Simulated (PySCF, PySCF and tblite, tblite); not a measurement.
# C₈H₁₂O: conformers and averaged spectra, part 2 of 2

PySCF and tblite. Atoms count from 0. The steps go on from the part before.

### Step 7. The ensemble: properties at WP04/6-31G*

Job settings and geometry (Å):

```
{"job": {"study": "conf", "smiles": "COC1=C[C@H]2CC[C@@H]1C2", "search": {"seed": 5188, "n_embed": 60, "ff_keep": 14, "window": 4.0, "nmax": 10, "temps": [180, 250, 298.15, 320, 450], "t_ref": 298.15, "order": 0.002, "w0": 100.0}, "level": {"nmr": {"xc": "WP04", "basis": "6-31G*"}, "sp": {"xc": "PBE0", "basis": "def2-SVP"}}, "kind": "conf"}, "charge": 0, "multiplicity": 1}
C      2.999487     0.426010    -0.735167
O      1.973826    -0.524886    -0.896044
C      0.821758    -0.262340    -0.237755
C      0.451107     0.731906     0.569537
C     -0.999881     0.488981     0.911304
C     -1.805803     0.768782    -0.378530
C     -1.360862    -0.373677    -1.311874
C     -0.370487    -1.171536    -0.433053
C     -1.033285    -1.043246     0.940874
H      2.684498     1.409582    -1.098449
H      3.844053     0.070881    -1.322701
H      3.292528     0.513720     0.315882
H      1.003630     1.598026     0.880115
H     -1.367660     1.012723     1.790708
H     -1.575659     1.752490    -0.785315
H     -2.876073     0.723741    -0.177414
H     -0.881713    -0.010129    -2.219662
H     -2.201929    -1.004333    -1.598140
H     -0.135606    -2.166446    -0.800774
H     -0.431331    -1.465429     1.743867
H     -2.039519    -1.457877     0.976039
```

The program printed:

```text
conformer  sym    E(xTB)   E(DFT)   G(298.15 K)  weight  dipole/D
    1     C1      0.000    0.000    0.000   0.9989    0.892
    2     C1      2.541    4.136    4.058   0.0011    1.752

mean shielding (ppm) by class
class atoms           180 K      250 K   298.15 K      320 K      450 K
  0 C  0            131.777    131.777    131.776    131.776    131.773
  1 O  1            233.693    233.696    233.704     233.71    233.798
  2 C  2              30.26      30.26     30.262     30.264     30.286
  3 C  3             92.232     92.231     92.227     92.224     92.184
  4 C  4            142.166    142.166    142.166    142.167    142.169
  5 C  5            154.467    154.468    154.469     154.47    154.482
  6 C  6            156.919    156.919    156.919    156.919    156.915
  7 C  7            139.262    139.263    139.266    139.268    139.299
  8 C  8            138.199    138.199    138.198    138.198    138.193
  9 H  9,10,11       29.183     29.183     29.183     29.183     29.182
 10 H  12             28.41      28.41      28.41      28.41     28.409
 11 H  13            30.093     30.093     30.093     30.093     30.092
 12 H  14             31.28      31.28      31.28      31.28      31.28
 13 H  15            30.865     30.865     30.865     30.865     30.866
 14 H  16            31.218     31.218     31.218     31.218     31.218
 15 H  17             30.92      30.92      30.92      30.92     30.919
 16 H  18            30.159     30.159     30.159     30.159     30.157
 17 H  19            31.002     31.002     31.002     31.002     31.002
 18 H  20            31.419     31.419     31.419     31.419     31.419
```

Wall time 91 s (1 thread of Arm Neoverse V1, shared host). This counts the runs that the step sums up.

The search (ETKDG and KDG, MMFF94s, GFN2-xTB) embedded 60 structures, kept 2 distinct ones after the force field and 2 after xTB; 2 were carried on (window 4.0 kcal/mol at the search's own energies). Energies: PBE0/def2-SVP with D3(BJ).

Conformer by conformer (298 K):

```csv
no.,group,mirror pair,ΔE xTB,ΔE DFT,ΔG,weight (%),μ (D),C0–O1–C2–C7 (°),"A, B, C (GHz)"
1,C1,no,0.00,0.00,0.00,99.9,0.89,175,"3.40, 1.28, 1.21"
2,C1,no,2.54,4.14,4.06,0.1,1.75,-11,"3.31, 1.33, 1.23"
```

Energies in kcal/mol. ΔG holds xTB vibrations and rotation, symmetry numbers and mirror pairs.

Weights (%) by temperature:

| no. | 180 K | 250 K | 298 K | 320 K | 450 K |
| --- | --- | --- | --- | --- | --- |
| 1 | 100.0 | 100.0 | 99.9 | 99.8 | 99.0 |
| 2 | 0.0 | 0.0 | 0.1 | 0.2 | 1.0 |

Other ways of weighting, at the same temperature:

```csv
scheme,1,2,mean μ (D)
DFT free energy,100,0,0.89
"DFT energy, symmetry counted",100,0,0.89
DFT energy alone,100,0,0.89
"xTB energy, symmetry counted",99,1,0.90
xTB free energy,98,2,0.91
lowest conformer only,100,0,0.89
equal weights,50,50,1.32
```

Shifts against references run at the same level (¹³C TMS 186.1, ¹H TMS 32.67, ¹⁷O H2O 314.5 ppm of shielding), by class of atoms, at 298 K:

```
       atoms                                                  environment  no. 1  no. 2  average
          C2                                 alkene carbon bearing oxygen  155.8  153.3    155.8
          C3                β carbon of an enol-ether or enamine type C=C   93.9   98.5     93.9
          C0                                    methyl carbon bonded to O   54.3   54.7     54.3
          C8                                            sp3 CH2 in a ring   47.9   48.5     47.9
          C7                                               allylic sp3 CH   46.8   43.2     46.8
          C4                                               allylic sp3 CH   43.9   43.7     43.9
          C5                                            sp3 CH2 in a ring   31.6   30.2     31.6
          C6                                            sp3 CH2 in a ring   29.2   29.6     29.2
         H12  hydrogen on a β carbon of an enol-ether or enamine type C=C   4.26   4.43     4.26
H9, H10, H11                      hydrogen on a methyl carbon bonded to O   3.49   3.63     3.49
         H13                                hydrogen on an allylic sp3 CH   2.58   2.59     2.58
         H18                                hydrogen on an allylic sp3 CH   2.51   2.76     2.51
         H15                             hydrogen on an sp3 CH2 in a ring   1.80   1.78     1.80
         H17                             hydrogen on an sp3 CH2 in a ring   1.75   1.79     1.75
         H19                             hydrogen on an sp3 CH2 in a ring   1.67   1.65     1.67
         H16                             hydrogen on an sp3 CH2 in a ring   1.45   1.46     1.45
         H14                             hydrogen on an sp3 CH2 in a ring   1.39   1.37     1.39
         H20                             hydrogen on an sp3 CH2 in a ring   1.25   1.27     1.25
          O1                                                 ether oxygen   80.8   70.6     80.8
```

Effective distances for nuclear Overhauser effects, ⟨r⁻⁶⟩^(−1/6) over all pairs of two classes (Å): H14···H15 1.77; H16···H17 1.77; H19···H20 1.78; H15···H17 2.34; H14···H16 2.38; H13···H15 2.50; H17···H18 2.50; H12···H13 2.61.

### Step 8. Shieldings, conformer 1: PBE/cc-pVDZ

Job settings and geometry (Å):

```
{"job": {"xc": "PBE", "basis": "cc-pVDZ", "kind": "nmr", "pop": false}, "charge": 0, "multiplicity": 1}
C      2.999487     0.426010    -0.735167
O      1.973826    -0.524886    -0.896044
C      0.821758    -0.262340    -0.237755
C      0.451107     0.731906     0.569537
C     -0.999881     0.488981     0.911304
C     -1.805803     0.768782    -0.378530
C     -1.360862    -0.373677    -1.311874
C     -0.370487    -1.171536    -0.433053
C     -1.033285    -1.043246     0.940874
H      2.684498     1.409582    -1.098449
H      3.844053     0.070881    -1.322701
H      3.292528     0.513720     0.315882
H      1.003630     1.598026     0.880115
H     -1.367660     1.012723     1.790708
H     -1.575659     1.752490    -0.785315
H     -2.876073     0.723741    -0.177414
H     -0.881713    -0.010129    -2.219662
H     -2.201929    -1.004333    -1.598140
H     -0.135606    -2.166446    -0.800774
H     -0.431331    -1.465429     1.743867
H     -2.039519    -1.457877     0.976039
```

The program printed:

```text
coarse grid: 17216 points
cycle   1  E = -386.6118042705  dE =  1.182e+00  |g| = 7.295e-01  |ddm| = 9.040e+00
cycle   2  E = -386.3822888567  dE =  2.295e-01  |g| = 1.234e+00  |ddm| = 3.716e+00
cycle   3  E = -386.7461987070  dE = -3.639e-01  |g| = 1.090e-01  |ddm| = 2.266e+00
cycle   4  E = -386.7482470240  dE = -2.048e-03  |g| = 5.495e-02  |ddm| = 2.246e-01
cycle   5  E = -386.7487741143  dE = -5.271e-04  |g| = 2.431e-02  |ddm| = 1.013e-01
cycle   6  E = -386.7488870029  dE = -1.129e-04  |g| = 1.088e-02  |ddm| = 4.755e-02
cycle   7  E = -386.7489183318  dE = -3.133e-05  |g| = 1.722e-03  |ddm| = 1.782e-02
cycle   8  E = -386.7489189199  dE = -5.881e-07  |g| = 6.760e-04  |ddm| = 3.302e-03
final grid: 165336 points
cycle   9  E = -386.7701683673  dE = -2.743e-05  |g| = 2.067e-02  |ddm| = 1.179e-01
cycle  10  E = -386.7698791576  dE =  2.892e-04  |g| = 4.167e-02  |ddm| = 9.316e-02
cycle  11  E = -386.7702570491  dE = -3.779e-04  |g| = 7.052e-03  |ddm| = 6.255e-02
cycle  12  E = -386.7702692274  dE = -1.218e-05  |g| = 1.352e-03  |ddm| = 1.198e-02
cycle  13  E = -386.7702696500  dE = -4.226e-07  |g| = 4.157e-04  |ddm| = 2.414e-03
cycle  14  E = -386.7702696916  dE = -4.163e-08  |g| = 5.660e-05  |ddm| = 6.715e-04
cycle  15  E = -386.7702696922  dE = -5.232e-10  |g| = 2.913e-05  |ddm| = 1.222e-04
converged SCF energy = -386.7702696922

GIAO shielding tensors (ppm)
atom      isotropic    diamagn.    paramagn.     s11        s22        s33       span
  0 C      140.205     245.304    -105.098    109.998    119.795    190.823     80.825
  1 O      226.279     392.280    -166.001    122.302    249.760    306.773    184.471
  2 C       30.691     256.004    -225.313    -48.013     38.216    101.869    149.882
  3 C       99.793     258.183    -158.390     41.331     84.919    173.130    131.799
  4 C      148.448     246.536     -98.088    142.605    146.993    155.746     13.141
  5 C      162.788     247.354     -84.566    150.221    157.815    180.328     30.107
  6 C      165.908     247.489     -81.581    153.656    161.422    182.645     28.989
  7 C      145.531     247.752    -102.222    135.170    146.744    154.677     19.507
  8 C      143.891     249.108    -105.217    124.649    142.623    164.402     39.753
  9 H       28.260      30.859      -2.600     25.198     25.936     33.645      8.447
 10 H       27.755      27.890      -0.135     23.792     25.901     33.571      9.780
 11 H       28.082      30.021      -1.938     25.083     25.500     33.664      8.581
 12 H       27.165      35.566      -8.401     24.741     27.495     29.259      4.517
 13 H       28.772      31.533      -2.762     24.954     26.405     34.957     10.003
 14 H       30.347      31.463      -1.116     26.446     27.421     37.174     10.728
 15 H       29.723      29.361       0.362     25.222     26.982     36.966     11.745
 16 H       30.306      31.610      -1.304     26.030     27.735     37.154     11.124
 17 H       29.862      29.503       0.359     25.464     27.245     36.877     11.413
 18 H       28.973      31.952      -2.979     25.714     27.001     34.203      8.489
 19 H       29.981      31.667      -1.686     26.764     27.017     36.163      9.399
 20 H       30.458      30.732      -0.274     25.924     27.177     38.272     12.348
```

Run time: 50 s. Hardware: 1 thread of Arm Neoverse V1, shared host; peak memory 0.71 GiB.

This run: HOMO -4.74 eV, LUMO 0.39 eV; dipole 0.81 D.

### Step 9. Single-point energy, conformer 1: PBE/cc-pVDZ

Changed since step 8:

```diff
@@ -1,2 +1,2 @@
-{"job": {"xc": "PBE", "basis": "cc-pVDZ", "kind": "nmr", "pop": false}, "charge": 0, "multiplicity": 1}
+{"job": {"xc": "PBE", "basis": "cc-pVDZ", "kind": "sp"}, "charge": 0, "multiplicity": 1}
 C      2.999487     0.426010    -0.735167
```

The program printed:

```text
coarse grid: 17216 points
cycle   1  E = -386.6118042705  dE =  1.182e+00  |g| = 7.295e-01  |ddm| = 9.040e+00
cycle   2  E = -386.3822888567  dE =  2.295e-01  |g| = 1.234e+00  |ddm| = 3.716e+00
cycle   3  E = -386.7461987070  dE = -3.639e-01  |g| = 1.090e-01  |ddm| = 2.266e+00
cycle   4  E = -386.7482470240  dE = -2.048e-03  |g| = 5.495e-02  |ddm| = 2.246e-01
cycle   5  E = -386.7487741143  dE = -5.271e-04  |g| = 2.431e-02  |ddm| = 1.013e-01
cycle   6  E = -386.7488870029  dE = -1.129e-04  |g| = 1.088e-02  |ddm| = 4.755e-02
cycle   7  E = -386.7489183318  dE = -3.133e-05  |g| = 1.722e-03  |ddm| = 1.782e-02
cycle   8  E = -386.7489189199  dE = -5.881e-07  |g| = 6.760e-04  |ddm| = 3.302e-03
final grid: 165336 points
cycle   9  E = -386.7701683673  dE = -2.743e-05  |g| = 2.067e-02  |ddm| = 1.179e-01
cycle  10  E = -386.7698791576  dE =  2.892e-04  |g| = 4.167e-02  |ddm| = 9.316e-02
cycle  11  E = -386.7702570491  dE = -3.779e-04  |g| = 7.052e-03  |ddm| = 6.255e-02
cycle  12  E = -386.7702692274  dE = -1.218e-05  |g| = 1.352e-03  |ddm| = 1.198e-02
cycle  13  E = -386.7702696500  dE = -4.226e-07  |g| = 4.157e-04  |ddm| = 2.414e-03
cycle  14  E = -386.7702696916  dE = -4.163e-08  |g| = 5.660e-05  |ddm| = 6.715e-04
cycle  15  E = -386.7702696922  dE = -5.232e-10  |g| = 2.913e-05  |ddm| = 1.222e-04
converged SCF energy = -386.7702696922
```

It took 36 s on 1 thread of Arm Neoverse V1, shared host; peak memory 0.49 GiB.

This run: HOMO -4.74 eV, LUMO 0.39 eV; dipole 0.81 D.

### Step 10. Shieldings, conformer 2: PBE/cc-pVDZ

Job settings and geometry (Å):

```
{"job": {"xc": "PBE", "basis": "cc-pVDZ", "kind": "nmr", "pop": false}, "charge": 0, "multiplicity": 1}
C      2.942126     0.143899     0.131624
O      2.045903    -0.501612     1.003952
C      0.738504    -0.554257     0.640958
C     -0.225463    -1.206261     1.293589
C     -1.524887    -0.883945     0.600615
C     -1.832970     0.597958     0.918077
C     -0.713127     1.346158     0.170558
C      0.083158     0.200144    -0.498928
C     -1.047136    -0.770850    -0.850351
H      2.978009    -0.345837    -0.847332
H      3.920975     0.068885     0.603189
H      2.688249     1.200632    -0.001550
H     -0.133814    -1.781358     2.193507
H     -2.347816    -1.564707     0.803525
H     -1.813752     0.785454     1.990211
H     -2.816523     0.873896     0.538180
H     -0.085513     1.930104     0.843028
H     -1.118276     2.016324    -0.587741
H      0.727126     0.521175    -1.314071
H     -0.685573    -1.716237    -1.251798
H     -1.788121    -0.342622    -1.524176
```

The program printed:

```text
coarse grid: 17216 points
cycle   1  E = -386.5996923621  dE =  1.183e+00  |g| = 7.465e-01  |ddm| = 9.045e+00
cycle   2  E = -386.3469932572  dE =  2.527e-01  |g| = 1.279e+00  |ddm| = 3.711e+00
cycle   3  E = -386.7379081781  dE = -3.909e-01  |g| = 1.264e-01  |ddm| = 2.295e+00
cycle   4  E = -386.7404129448  dE = -2.505e-03  |g| = 7.738e-02  |ddm| = 3.031e-01
cycle   5  E = -386.7417883918  dE = -1.375e-03  |g| = 3.111e-02  |ddm| = 1.506e-01
cycle   6  E = -386.7420049394  dE = -2.165e-04  |g| = 1.121e-02  |ddm| = 5.495e-02
cycle   7  E = -386.7420306527  dE = -2.571e-05  |g| = 2.925e-03  |ddm| = 1.699e-02
cycle   8  E = -386.7420325012  dE = -1.849e-06  |g| = 5.232e-04  |ddm| = 4.847e-03
final grid: 165336 points
cycle   9  E = -386.7636897787  dE = -3.753e-05  |g| = 2.081e-02  |ddm| = 1.252e-01
cycle  10  E = -386.7634053287  dE =  2.844e-04  |g| = 4.163e-02  |ddm| = 9.264e-02
cycle  11  E = -386.7637821461  dE = -3.768e-04  |g| = 6.269e-03  |ddm| = 6.109e-02
cycle  12  E = -386.7637913745  dE = -9.228e-06  |g| = 1.469e-03  |ddm| = 1.089e-02
cycle  13  E = -386.7637918828  dE = -5.083e-07  |g| = 4.837e-04  |ddm| = 2.722e-03
cycle  14  E = -386.7637919420  dE = -5.924e-08  |g| = 6.466e-05  |ddm| = 7.778e-04
cycle  15  E = -386.7637919427  dE = -6.595e-10  |g| = 3.209e-05  |ddm| = 1.347e-04
cycle  16  E = -386.7637919429  dE = -2.588e-10  |g| = 3.587e-06  |ddm| = 5.855e-05
converged SCF energy = -386.7637919429

GIAO shielding tensors (ppm)
atom      isotropic    diamagn.    paramagn.     s11        s22        s33       span
  0 C      139.693     245.382    -105.689    114.641    116.876    187.563     72.922
  1 O      238.160     391.426    -153.266    129.853    283.685    300.942    171.089
  2 C       33.994     256.115    -222.121    -42.964     44.075    100.871    143.835
  3 C       95.107     255.196    -160.088     31.847     86.890    166.585    134.738
  4 C      148.543     247.702     -99.159    141.916    147.715    155.999     14.083
  5 C      165.119     247.228     -82.108    153.588    159.608    182.161     28.572
  6 C      165.738     247.897     -82.160    152.431    161.514    183.268     30.837
  7 C      150.702     249.756     -99.054    142.520    147.109    162.478     19.958
  8 C      143.184     249.133    -105.950    123.212    142.130    164.208     40.996
  9 H       27.785      30.527      -2.742     24.600     25.537     33.216      8.616
 10 H       27.804      27.754       0.050     23.913     26.030     33.469      9.556
 11 H       27.817      31.406      -3.590     23.859     26.593     32.997      9.138
 12 H       26.921      32.683      -5.762     24.903     26.656     29.205      4.302
 13 H       28.788      30.645      -1.856     24.849     26.332     35.184     10.335
 14 H       30.407      30.399       0.009     26.273     27.343     37.606     11.332
 15 H       29.784      29.514       0.270     25.373     27.027     36.951     11.578
 16 H       30.317      32.227      -1.910     25.451     28.337     37.162     11.711
 17 H       29.818      31.189      -1.370     25.397     27.371     36.686     11.289
 18 H       28.605      35.060      -6.455     25.130     27.210     33.474      8.344
 19 H       30.037      31.814      -1.778     26.512     27.320     36.278      9.767
 20 H       30.447      31.800      -1.353     25.990     27.059     38.292     12.302
```

Wall time 52 s (1 thread of Arm Neoverse V1, shared host); peak memory 0.71 GiB.

In short: HOMO -4.53 eV, LUMO 0.24 eV; dipole 1.60 D.

### Step 11. Single-point energy, conformer 2: PBE/cc-pVDZ

Changed since step 10:

```diff
@@ -1,2 +1,2 @@
-{"job": {"xc": "PBE", "basis": "cc-pVDZ", "kind": "nmr", "pop": false}, "charge": 0, "multiplicity": 1}
+{"job": {"xc": "PBE", "basis": "cc-pVDZ", "kind": "sp"}, "charge": 0, "multiplicity": 1}
 C      2.942126     0.143899     0.131624
```

The program printed:

```text
coarse grid: 17216 points
cycle   1  E = -386.5996923621  dE =  1.183e+00  |g| = 7.465e-01  |ddm| = 9.045e+00
cycle   2  E = -386.3469932572  dE =  2.527e-01  |g| = 1.279e+00  |ddm| = 3.711e+00
cycle   3  E = -386.7379081781  dE = -3.909e-01  |g| = 1.264e-01  |ddm| = 2.295e+00
cycle   4  E = -386.7404129448  dE = -2.505e-03  |g| = 7.738e-02  |ddm| = 3.031e-01
cycle   5  E = -386.7417883918  dE = -1.375e-03  |g| = 3.111e-02  |ddm| = 1.506e-01
cycle   6  E = -386.7420049394  dE = -2.165e-04  |g| = 1.121e-02  |ddm| = 5.495e-02
cycle   7  E = -386.7420306527  dE = -2.571e-05  |g| = 2.925e-03  |ddm| = 1.699e-02
cycle   8  E = -386.7420325012  dE = -1.849e-06  |g| = 5.232e-04  |ddm| = 4.847e-03
final grid: 165336 points
cycle   9  E = -386.7636897787  dE = -3.753e-05  |g| = 2.081e-02  |ddm| = 1.252e-01
cycle  10  E = -386.7634053287  dE =  2.844e-04  |g| = 4.163e-02  |ddm| = 9.264e-02
cycle  11  E = -386.7637821461  dE = -3.768e-04  |g| = 6.269e-03  |ddm| = 6.109e-02
cycle  12  E = -386.7637913745  dE = -9.228e-06  |g| = 1.469e-03  |ddm| = 1.089e-02
cycle  13  E = -386.7637918828  dE = -5.083e-07  |g| = 4.837e-04  |ddm| = 2.722e-03
cycle  14  E = -386.7637919420  dE = -5.924e-08  |g| = 6.466e-05  |ddm| = 7.778e-04
cycle  15  E = -386.7637919427  dE = -6.595e-10  |g| = 3.209e-05  |ddm| = 1.347e-04
cycle  16  E = -386.7637919429  dE = -2.588e-10  |g| = 3.587e-06  |ddm| = 5.855e-05
converged SCF energy = -386.7637919429
```

It took 39 s on 1 thread of Arm Neoverse V1, shared host; peak memory 0.48 GiB.

Key values: HOMO -4.53 eV, LUMO 0.24 eV; dipole 1.60 D.

### Step 12. Boltzmann average: properties at PBE/cc-pVDZ

Changed since step 7:

```diff
@@ -1,2 +1,2 @@
-{"job": {"study": "conf", "smiles": "COC1=C[C@H]2CC[C@@H]1C2", "search": {"seed": 5188, "n_embed": 60, "ff_keep": 14, "window": 4.0, "nmax": 10, "temps": [180, 250, 298.15, 320, 450], "t_ref": 298.15, "order": 0.002, "w0": 100.0}, "level": {"nmr": {"xc": "WP04", "basis": "6-31G*"}, "sp": {"xc": "PBE0", "basis": "def2-SVP"}}, "kind": "conf"}, "charge": 0, "multiplicity": 1}
+{"job": {"study": "conf", "smiles": "COC1=C[C@H]2CC[C@@H]1C2", "search": {"seed": 5188, "n_embed": 60, "ff_keep": 14, "window": 4.0, "nmax": 10, "temps": [180, 250, 298.15, 320, 450], "t_ref": 298.15, "order": 0.002, "w0": 100.0}, "level": {"nmr": {"xc": "PBE", "basis": "cc-pVDZ"}, "sp": {"xc": "PBE", "basis": "cc-pVDZ"}, "change": "PBE/cc-pVDZ; energies PBE/cc-pVDZ", "top": 4}, "kind": "conf"}, "charge": 0, "multiplicity": 1}
 C      2.999487     0.426010    -0.735167
```

The program printed:

```text
conformer  sym    E(xTB)   E(DFT)   G(298.15 K)  weight  dipole/D
    1     C1      0.000    0.000    0.000   0.9984    0.807
    2     C1      2.541    3.911    3.833   0.0015    1.598

mean shielding (ppm) by class
class atoms           180 K      250 K   298.15 K      320 K      450 K
  0 C  0            140.205    140.205    140.205    140.204    140.199
  1 O  1            226.279    226.284    226.297    226.307    226.436
  2 C  2             30.691     30.692     30.696     30.699     30.734
  3 C  3             99.793     99.791     99.786     99.782     99.731
  4 C  4            148.448    148.448    148.448    148.448    148.449
  5 C  5            162.788    162.789    162.792    162.794    162.819
  6 C  6            165.908    165.908    165.907    165.907    165.905
  7 C  7            145.531    145.533    145.539    145.543    145.599
  8 C  8            143.891    143.891     143.89     143.89    143.882
  9 H  9,10,11       28.032     28.032     28.032     28.032     28.029
 10 H  12            27.165     27.165     27.164     27.164     27.162
 11 H  13            28.772     28.772     28.772     28.772     28.772
 12 H  14            30.347     30.347     30.347     30.347     30.348
 13 H  15            29.723     29.723     29.723     29.723     29.724
 14 H  16            30.306     30.306     30.306     30.306     30.306
 15 H  17            29.862     29.862     29.862     29.862     29.861
 16 H  18            28.973     28.973     28.972     28.972     28.968
 17 H  19            29.981     29.981     29.981     29.981     29.982
 18 H  20            30.458     30.458     30.458     30.458     30.458
```

Run time: 3 min. Hardware: 1 thread of Arm Neoverse V1, shared host. This counts the runs that the step sums up.

Against the first level, at 298 K (shifts, ppm; largest changes first):

```csv
atoms,WP04/6-31G*,PBE/cc-pVDZ,change
O1,80.8,117.2,+36.4
C2,155.8,164.7,+8.8
C8,47.9,51.5,+3.6
C7,46.8,49.8,+3.0
C4,43.9,46.9,+3.0
C3,93.9,95.6,+1.7
C5,31.6,32.6,+0.9
C0,54.3,55.1,+0.8
H13,2.58,2.86,+0.29
C6,29.2,29.4,+0.3
```

Weights: from PBE0/def2-SVP energies 1: 100 %, 2: 0 %; from PBE/cc-pVDZ energies 1: 100 %, 2: 0 % (with a dispersion term where the level has one and the same thermal terms, so they don't follow from the SCF energies alone). Times: 91 s and 3 min.

### Step 13. What came out

This closing draws on all 2 parts.

| quantity | value |
| --- | --- |
| conformers | 2; the first in weight is no. 1 (C1), 100 % at 298 K |
| root-mean-square dipole | 0.89 D |
| averaged ¹³C shifts (WP04/6-31G*) | 155.8, 93.9, 54.3, 47.9, 46.8, 43.9, 31.6, 29.2 ppm |
| averaged ¹H shifts (WP04/6-31G*) | 4.26, 3.49, 2.58, 2.51, 1.80, 1.75, 1.67, 1.45, 1.39, 1.25 ppm |

**Reading.** Conformer 1 leads with 100 % at 298 K, and its share goes from 100 % at 180 K to 99 % at 450 K. Going from WP04/6-31G* to PBE/cc-pVDZ moves O1 most, by 36.4 ppm; the energies behind both averages, dispersion terms included where typed, rank the same conformer first.
